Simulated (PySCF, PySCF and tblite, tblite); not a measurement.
# C6H12FN: a path driven as pyramidal inversion, and NMR exchange, part 2 of 2

PySCF and tblite. Atoms count from 0.

## (9) Barriers, rates and exchange

What the job is given:

```
{"job": {"smiles": "C[C@@H]1CC[C@@H](F)CN1", "charge": 0, "mult": 1, "motion": "inversion", "what": "nitrogen in a ring", "atoms": [7], "drives": [{"terms": [["t", [19, 6, 1, 7], 0.3333333333333333], ["t", [6, 1, 19, 7], 0.3333333333333333], ["t", [1, 19, 6, 7], 0.3333333333333333]], "neg": true, "n": 8}], "study": "path", "level": {"kind": "nmr", "xc": "B3LYP", "basis": "pcSseg-1"}, "fields": [250, 270, 700], "first": 4, "seed": 547, "kind": "path"}, "charge": 0, "multiplicity": 1}
C      2.422689     0.340754    -0.030876
C      0.944149     0.284325     0.334888
C      0.384043    -1.139827     0.187128
C     -1.107748    -1.161163     0.514257
C     -1.833759    -0.148238    -0.363871
F     -3.170602    -0.095958    -0.011770
C     -1.206031     1.242636    -0.196575
N      0.212707     1.245299    -0.477927
H      2.782326     1.362567     0.048417
H      3.002428    -0.291545     0.636028
H      2.574924    -0.001066    -1.052675
H      0.820514     0.603946     1.377459
H      0.538065    -1.480364    -0.840904
H      0.918733    -1.820310     0.851034
H     -1.526908    -2.157268     0.358702
H     -1.264698    -0.886752     1.559989
H     -1.813045    -0.458258    -1.418390
H     -1.701431     1.960251    -0.854385
H     -1.351650     1.568693     0.838105
H      0.370147     1.042956    -1.461669
```

The log of the run:

```text
stationary points (kcal/mol above the start)
  n  kind          group   xTB      DFT    lowest mode
  0  minimum      C1       0.00     0.00     101.0
  1  saddle       C1       6.21     3.63    -676.6
  2  minimum      C1       1.19    -0.96     100.2

GFN2-xTB energies: T/K, barrier G, reaction G (kcal/mol), k forward, k back (1/s)
 150.00     5.00     0.98   1.61e+05   4.38e+06
 200.00     5.00     0.98   1.44e+07   1.71e+08
 250.00     5.00     0.98   2.24e+08   1.61e+09
 298.15     5.00     0.98   1.35e+09   7.03e+09
 350.00     5.01     0.98   5.45e+09   2.22e+10
 400.00     5.02     0.98    1.5e+10   5.14e+10
 500.00     5.07     0.98   6.33e+10   1.69e+11

B3LYP/pcSseg-1 + D3(BJ) energies: T/K, barrier G, reaction G (kcal/mol), k forward, k back (1/s)
 150.00     2.42    -1.17   9.22e+08   1.85e+07
 200.00     2.42    -1.17   9.48e+09   5.03e+08
 250.00     2.42    -1.17   4.01e+10   3.82e+09
 298.15     2.42    -1.17   1.05e+11   1.45e+10
 350.00     2.43    -1.17   2.22e+11   4.12e+10
 400.00     2.44    -1.17   3.86e+11   8.82e+10
 500.00     2.49    -1.17   8.48e+11    2.6e+11
```

Barriers by level (kcal/mol; entropies in cal/(mol K)). Zero-point and thermal terms come from xTB in every row. ΔG‡ leaves symmetry out; the rate counts one path; effective ΔG‡, where given, is the barrier that would give that rate by Eyring's equation alone:

```tsv
level	ΔE‡	with zero-point	ΔH‡	ΔS‡	ΔG‡ (298 K)	ΔE of reaction	k at 298 K (1/s)	effective ΔG‡
GFN2-xTB	6.21	5.01	4.98	-0.1	5.00	1.19	1.4e+09	5.00
B3LYP/pcSseg-1 + D3(BJ)	3.63	2.43	2.40	-0.1	2.42	-0.96	1e+11	2.42
```

Sites that the driver pairs across this motion, and where their lines would merge (no couplings; faster rotations or exchange between molecules can average them sooner):

```tsv
nucleus	sites: shielding (ppm)	proton frequency (MHz)	spread (Hz)	coalescence (K)	lines at 298 K
19F	F5: 380.1; F5 (end): 382.2	700	1397	not given	–
1H	H19: 31.95; H19 (end): 31.11	700	585	not given	–
13C	C2: 141.1; C2 (end): 144.2	700	549	not given	–
1H	H16: 27.50; H16 (end): 27.18	700	220	not given	–
1H	H12: 31.01; H12 (end): 30.72	700	206	not given	–
1H	H13: 30.02; H13 (end): 30.31	700	202	not given	–
13C	C6: 124.2; C6 (end): 123.1	700	195	not given	–
13C	C4: 85.8; C4 (end): 86.8	700	187	not given	–
```

A dash: the driver gave no coalescence for this row (it judged the minor form too scarce).

Rows that set an atom against itself at the end compare its shielding in the two forms.

## (10) Shieldings, start: B3LYP/pcSseg-1 in chloroform

What the job is given:

```
{"job": {"kind": "nmr", "xc": "B3LYP", "basis": "pcSseg-1", "solvent": "chloroform", "pop": false}, "charge": 0, "multiplicity": 1}
C      2.422689     0.340754    -0.030876
C      0.944149     0.284325     0.334888
C      0.384043    -1.139827     0.187128
C     -1.107748    -1.161163     0.514257
C     -1.833759    -0.148238    -0.363871
F     -3.170602    -0.095958    -0.011770
C     -1.206031     1.242636    -0.196575
N      0.212707     1.245299    -0.477927
H      2.782326     1.362567     0.048417
H      3.002428    -0.291545     0.636028
H      2.574924    -0.001066    -1.052675
H      0.820514     0.603946     1.377459
H      0.538065    -1.480364    -0.840904
H      0.918733    -1.820310     0.851034
H     -1.526908    -2.157268     0.358702
H     -1.264698    -0.886752     1.559989
H     -1.813045    -0.458258    -1.418390
H     -1.701431     1.960251    -0.854385
H     -1.351650     1.568693     0.838105
H      0.370147     1.042956    -1.461669
```

The log of the run:

```text
coarse grid: 16104 points
cycle   1  E = -390.2807462521  dE =  8.596e-01  |g| = 6.276e-01  |ddm| = 3.861e+00
cycle   2  E = -390.2422881498  dE =  3.846e-02  |g| = 8.114e-01  |ddm| = 1.166e+00
cycle   3  E = -390.3598263339  dE = -1.175e-01  |g| = 7.988e-02  |ddm| = 6.557e-01
cycle   4  E = -390.3607792828  dE = -9.529e-04  |g| = 3.513e-02  |ddm| = 7.356e-02
cycle   5  E = -390.3610345082  dE = -2.552e-04  |g| = 5.893e-03  |ddm| = 3.031e-02
cycle   6  E = -390.3610407265  dE = -6.218e-06  |g| = 2.408e-03  |ddm| = 7.354e-03
final grid: 154312 points
cycle   7  E = -390.4292634634  dE = -5.414e-05  |g| = 1.046e-02  |ddm| = 3.784e-02
cycle   8  E = -390.4292399217  dE =  2.354e-05  |g| = 1.527e-02  |ddm| = 2.190e-02
cycle   9  E = -390.4292870951  dE = -4.717e-05  |g| = 1.137e-03  |ddm| = 1.306e-02
cycle  10  E = -390.4292873172  dE = -2.221e-07  |g| = 2.563e-04  |ddm| = 9.959e-04
cycle  11  E = -390.4292873294  dE = -1.215e-08  |g| = 5.348e-05  |ddm| = 2.322e-04
cycle  12  E = -390.4292873299  dE = -5.371e-10  |g| = 2.146e-05  |ddm| = 6.037e-05
converged SCF energy = -390.4292873299

GIAO shielding tensors (ppm)
atom      isotropic    diamagn.    paramagn.     s11        s22        s33       span
  0 C      157.426     245.020     -87.594    139.262    148.035    184.982     45.720
  1 C      124.709     245.465    -120.756    115.518    120.277    138.333     22.816
  2 C      142.047     250.069    -108.022    126.291    134.608    165.241     38.950
  3 C      144.521     247.872    -103.351    135.054    143.937    154.571     19.517
  4 C       85.390     247.959    -162.569     49.412     64.274    142.482     93.070
  5 F      386.716     470.833     -84.117    372.845    387.412    399.890     27.045
  6 C      124.936     245.456    -120.520    102.957    123.605    148.245     45.288
  7 N      194.203     323.449    -129.246    159.024    192.269    231.315     72.291
  8 H       30.487      28.810       1.677     26.475     28.029     36.956     10.481
  9 H       30.604      28.963       1.641     26.415     28.320     37.078     10.664
 10 H       31.073      30.364       0.709     27.679     29.583     35.957      8.278
 11 H       29.352      32.709      -3.356     26.777     27.929     33.351      6.574
 12 H       30.838      33.247      -2.409     27.110     30.670     34.733      7.623
 13 H       29.979      31.797      -1.819     24.935     29.257     35.743     10.808
 14 H       29.528      29.623      -0.095     25.314     27.855     35.414     10.100
 15 H       30.139      31.342      -1.204     27.404     28.658     34.354      6.950
 16 H       27.270      31.383      -4.113     23.767     28.380     29.662      5.895
 17 H       28.363      28.921      -0.559     23.703     27.778     33.607      9.904
 18 H       29.017      30.471      -1.454     25.225     28.526     33.300      8.075
 19 H       31.502      35.407      -3.905     24.710     31.509     38.287     13.577
```

Run time: 27 s. Hardware: 1 thread of Arm Neoverse V2, shared host; peak memory 1.1 GiB.

In short: HOMO -6.16 eV, LUMO 1.23 eV; dipole 2.39 D.

## (11) Single-point energy, saddle of leg 1: B3LYP/pcSseg-1 in chloroform

What the job is given:

```
{"job": {"kind": "sp", "xc": "B3LYP", "basis": "pcSseg-1", "solvent": "chloroform", "pop": false}, "charge": 0, "multiplicity": 1}
C      2.412078     0.300353    -0.090561
C      0.949688     0.257542     0.330130
C      0.376288    -1.166886     0.224295
C     -1.114564    -1.160537     0.554469
C     -1.842115    -0.196252    -0.375050
F     -3.184664    -0.148586    -0.042522
C     -1.233627     1.209133    -0.253373
N      0.171289     1.140523    -0.490976
H      2.803801     1.310132     0.006331
H      3.004174    -0.362224     0.534851
H      2.513949    -0.016121    -1.126325
H      0.870623     0.573949     1.388587
H      0.521599    -1.531893    -0.794629
H      0.903569    -1.833912     0.907488
H     -1.538638    -2.161556     0.454387
H     -1.266753    -0.828579     1.584292
H     -1.798157    -0.546827    -1.413971
H     -1.704285     1.884639    -0.968477
H     -1.451694     1.578506     0.764594
H      0.607439     1.698595    -1.193541
```

The log of the run:

```text
coarse grid: 16104 points
cycle   1  E = -390.2726295889  dE =  9.017e-01  |g| = 6.312e-01  |ddm| = 3.882e+00
cycle   2  E = -390.2280500163  dE =  4.458e-02  |g| = 8.280e-01  |ddm| = 1.202e+00
cycle   3  E = -390.3526474164  dE = -1.246e-01  |g| = 7.043e-02  |ddm| = 7.050e-01
cycle   4  E = -390.3533826466  dE = -7.352e-04  |g| = 3.427e-02  |ddm| = 6.886e-02
cycle   5  E = -390.3536311317  dE = -2.485e-04  |g| = 5.101e-03  |ddm| = 2.814e-02
cycle   6  E = -390.3536353213  dE = -4.190e-06  |g| = 2.529e-03  |ddm| = 6.930e-03
final grid: 154312 points
cycle   7  E = -390.4219954487  dE = -4.983e-05  |g| = 1.120e-02  |ddm| = 3.607e-02
cycle   8  E = -390.4219660032  dE =  2.945e-05  |g| = 1.673e-02  |ddm| = 2.465e-02
cycle   9  E = -390.4220222279  dE = -5.622e-05  |g| = 1.162e-03  |ddm| = 1.479e-02
cycle  10  E = -390.4220224734  dE = -2.455e-07  |g| = 2.413e-04  |ddm| = 1.022e-03
cycle  11  E = -390.4220224845  dE = -1.111e-08  |g| = 5.217e-05  |ddm| = 2.291e-04
cycle  12  E = -390.4220224850  dE = -5.056e-10  |g| = 2.126e-05  |ddm| = 5.967e-05
converged SCF energy = -390.4220224850
```

Run time: 14 s. Hardware: 1 thread of Arm Neoverse V2, shared host; peak memory 0.76 GiB.

In short: HOMO -5.61 eV, LUMO 1.32 eV; dipole 2.72 D.

## (12) Shieldings, end: B3LYP/pcSseg-1 in chloroform

What the job is given:

```
{"job": {"kind": "nmr", "xc": "B3LYP", "basis": "pcSseg-1", "solvent": "chloroform", "pop": false}, "charge": 0, "multiplicity": 1}
C      2.408576     0.264711    -0.118660
C      0.934573     0.252820     0.268944
C      0.363824    -1.167407     0.229481
C     -1.121561    -1.158108     0.577535
C     -1.843398    -0.211021    -0.371064
F     -3.179180    -0.122438    -0.022525
C     -1.215319     1.180039    -0.312823
N      0.180693     1.062990    -0.677013
H      2.816174     1.270713    -0.046113
H      2.977508    -0.386599     0.539450
H      2.521260    -0.080816    -1.142686
H      0.830386     0.641002     1.302423
H      0.499029    -1.565914    -0.777154
H      0.906380    -1.802975     0.930219
H     -1.546437    -2.160004     0.498915
H     -1.267648    -0.806378     1.601851
H     -1.817566    -0.592751    -1.398508
H     -1.716899     1.840801    -1.023374
H     -1.366030     1.584834     0.704919
H      0.599478     1.983944    -0.756425
```

The log of the run:

```text
coarse grid: 16104 points
cycle   1  E = -390.2833583031  dE =  8.689e-01  |g| = 6.241e-01  |ddm| = 3.881e+00
cycle   2  E = -390.2431080453  dE =  4.025e-02  |g| = 8.098e-01  |ddm| = 1.165e+00
cycle   3  E = -390.3617366192  dE = -1.186e-01  |g| = 7.267e-02  |ddm| = 6.678e-01
cycle   4  E = -390.3624823603  dE = -7.457e-04  |g| = 3.462e-02  |ddm| = 6.750e-02
cycle   5  E = -390.3627313619  dE = -2.490e-04  |g| = 5.351e-03  |ddm| = 2.880e-02
cycle   6  E = -390.3627361032  dE = -4.741e-06  |g| = 2.521e-03  |ddm| = 6.631e-03
final grid: 154312 points
cycle   7  E = -390.4302235493  dE = -5.060e-05  |g| = 1.106e-02  |ddm| = 3.687e-02
cycle   8  E = -390.4301945515  dE =  2.900e-05  |g| = 1.651e-02  |ddm| = 2.341e-02
cycle   9  E = -390.4302500929  dE = -5.554e-05  |g| = 1.171e-03  |ddm| = 1.405e-02
cycle  10  E = -390.4302503398  dE = -2.469e-07  |g| = 2.518e-04  |ddm| = 1.021e-03
cycle  11  E = -390.4302503516  dE = -1.183e-08  |g| = 5.267e-05  |ddm| = 2.300e-04
cycle  12  E = -390.4302503521  dE = -5.174e-10  |g| = 2.132e-05  |ddm| = 5.956e-05
converged SCF energy = -390.4302503521

GIAO shielding tensors (ppm)
atom      isotropic    diamagn.    paramagn.     s11        s22        s33       span
  0 C      157.159     245.328     -88.169    139.814    146.705    184.958     45.143
  1 C      123.890     245.335    -121.445    106.442    127.006    138.222     31.780
  2 C      144.362     248.463    -104.101    131.408    135.275    166.403     34.995
  3 C      144.375     247.881    -103.506    135.043    143.604    154.478     19.435
  4 C       85.849     246.071    -160.223     51.068     63.964    142.514     91.446
  5 F      387.651     470.299     -82.649    376.507    381.645    404.800     28.293
  6 C      123.689     246.362    -122.672    103.572    120.594    146.901     43.329
  7 N      191.912     321.855    -129.943    159.016    185.863    230.856     71.840
  8 H       30.666      29.380       1.286     26.485     28.270     37.241     10.756
  9 H       30.687      29.100       1.587     26.412     28.554     37.096     10.684
 10 H       30.871      30.045       0.826     27.487     29.124     36.003      8.516
 11 H       29.246      32.756      -3.510     26.573     27.598     33.566      6.994
 12 H       30.728      32.352      -1.624     26.871     30.329     34.985      8.114
 13 H       30.201      31.415      -1.214     25.156     29.504     35.942     10.786
 14 H       29.614      29.289       0.325     25.451     27.851     35.539     10.088
 15 H       30.331      31.203      -0.872     27.568     28.755     34.669      7.102
 16 H       27.094      30.534      -3.440     23.508     28.172     29.601      6.093
 17 H       28.264      28.867      -0.603     24.277     27.248     33.268      8.991
 18 H       28.934      30.646      -1.712     25.255     28.034     33.514      8.259
 19 H       30.701      33.600      -2.899     21.512     30.565     40.026     18.514
```

It took 27 s on 1 thread of Arm Neoverse V2, shared host; peak memory 1.1 GiB.

In short: HOMO -6.39 eV, LUMO 1.18 eV; dipole 2.49 D.

## (13) Second level: B3LYP/pcSseg-1 + D3(BJ), IEF-PCM chloroform

The job, as its differences from that of step 9:

```diff
@@ -1,2 +1,2 @@
-{"job": {"smiles": "C[C@@H]1CC[C@@H](F)CN1", "charge": 0, "mult": 1, "motion": "inversion", "what": "nitrogen in a ring", "atoms": [7], "drives": [{"terms": [["t", [19, 6, 1, 7], 0.3333333333333333], ["t", [6, 1, 19, 7], 0.3333333333333333], ["t", [1, 19, 6, 7], 0.3333333333333333]], "neg": true, "n": 8}], "study": "path", "level": {"kind": "nmr", "xc": "B3LYP", "basis": "pcSseg-1"}, "fields": [250, 270, 700], "first": 4, "seed": 547, "kind": "path"}, "charge": 0, "multiplicity": 1}
+{"job": {"smiles": "C[C@@H]1CC[C@@H](F)CN1", "charge": 0, "mult": 1, "motion": "inversion", "what": "nitrogen in a ring", "atoms": [7], "drives": [{"terms": [["t", [19, 6, 1, 7], 0.3333333333333333], ["t", [6, 1, 19, 7], 0.3333333333333333], ["t", [1, 19, 6, 7], 0.3333333333333333]], "neg": true, "n": 8}], "study": "path", "level": {"kind": "nmr", "xc": "B3LYP", "basis": "pcSseg-1", "wide": true, "solvent": "chloroform"}, "fields": [250, 270, 700], "first": 4, "seed": 547, "kind": "pathvar"}, "charge": 0, "multiplicity": 1}
 C      2.422689     0.340754    -0.030876
```

The log of the run:

```text
stationary points (kcal/mol above the start)
  n  kind          group   xTB      DFT    lowest mode
  0  minimum      C1       0.00     0.00     101.0
  1  saddle       C1       6.21     4.74    -676.6
  2  minimum      C1       1.19    -0.47     100.2

GFN2-xTB energies: T/K, barrier G, reaction G (kcal/mol), k forward, k back (1/s)
 150.00     5.00     0.98   1.61e+05   4.38e+06
 200.00     5.00     0.98   1.44e+07   1.71e+08
 250.00     5.00     0.98   2.24e+08   1.61e+09
 298.15     5.00     0.98   1.35e+09   7.03e+09
 350.00     5.01     0.98   5.45e+09   2.22e+10
 400.00     5.02     0.98    1.5e+10   5.14e+10
 500.00     5.07     0.98   6.33e+10   1.69e+11

B3LYP/pcSseg-1 + D3(BJ) energies: T/K, barrier G, reaction G (kcal/mol), k forward, k back (1/s)
 150.00     2.42    -1.17   9.22e+08   1.85e+07
 200.00     2.42    -1.17   9.48e+09   5.03e+08
 250.00     2.42    -1.17   4.01e+10   3.82e+09
 298.15     2.42    -1.17   1.05e+11   1.45e+10
 350.00     2.43    -1.17   2.22e+11   4.12e+10
 400.00     2.44    -1.17   3.86e+11   8.82e+10
 500.00     2.49    -1.17   8.48e+11    2.6e+11

B3LYP/pcSseg-1 + D3(BJ), IEF-PCM chloroform energies: T/K, barrier G, reaction G (kcal/mol), k forward, k back (1/s)
 150.00     3.54    -0.68   2.21e+07   2.26e+06
 200.00     3.53    -0.68   5.76e+08   1.04e+08
 250.00     3.53    -0.68   4.27e+09   1.08e+09
 298.15     3.53    -0.68    1.6e+10   5.04e+09
 350.00     3.54    -0.69   4.49e+10   1.67e+10
 400.00     3.56    -0.69   9.51e+10   4.01e+10
 500.00     3.60    -0.69   2.77e+11   1.39e+11
```

Barriers by level (kcal/mol; entropies in cal/(mol K)). Zero-point and thermal terms come from xTB in every row. ΔG‡ leaves symmetry out; the rate counts one path; effective ΔG‡, where given, is the barrier that would give that rate by Eyring's equation alone:

```tsv
level	ΔE‡	with zero-point	ΔH‡	ΔS‡	ΔG‡ (298 K)	ΔE of reaction	k at 298 K (1/s)	effective ΔG‡
GFN2-xTB	6.21	5.01	4.98	-0.1	5.00	1.19	1.4e+09	5.00
B3LYP/pcSseg-1 + D3(BJ)	3.63	2.43	2.40	-0.1	2.42	-0.96	1e+11	2.42
B3LYP/pcSseg-1 + D3(BJ), IEF-PCM chloroform	4.74	3.55	3.52	-0.1	3.53	-0.48	1.6e+10	3.53
```

## (14) What came out

This closing draws on all 2 parts.

| quantity | value |
| --- | --- |
| barrier (B3LYP/pcSseg-1 + D3(BJ)) | ΔE‡ 3.6, ΔG‡(298 K) 2.4 kcal/mol |
| barrier (GFN2-xTB) | ΔE‡ 6.2 kcal/mol |
| rate at 298 K | 1e+11 s⁻¹ |
| end of the path | -1.0 kcal/mol from the start |

**Reading.** DFT puts the top 3.6 kcal/mol above the start (xTB: 6.2); the rate from the DFT barrier is 1e+11 s⁻¹ at 298 K. An error of 1.4 kcal/mol changes that rate tenfold. B3LYP/pcSseg-1 + D3(BJ), IEF-PCM chloroform moves the barrier from 3.6 to 4.7 kcal/mol.
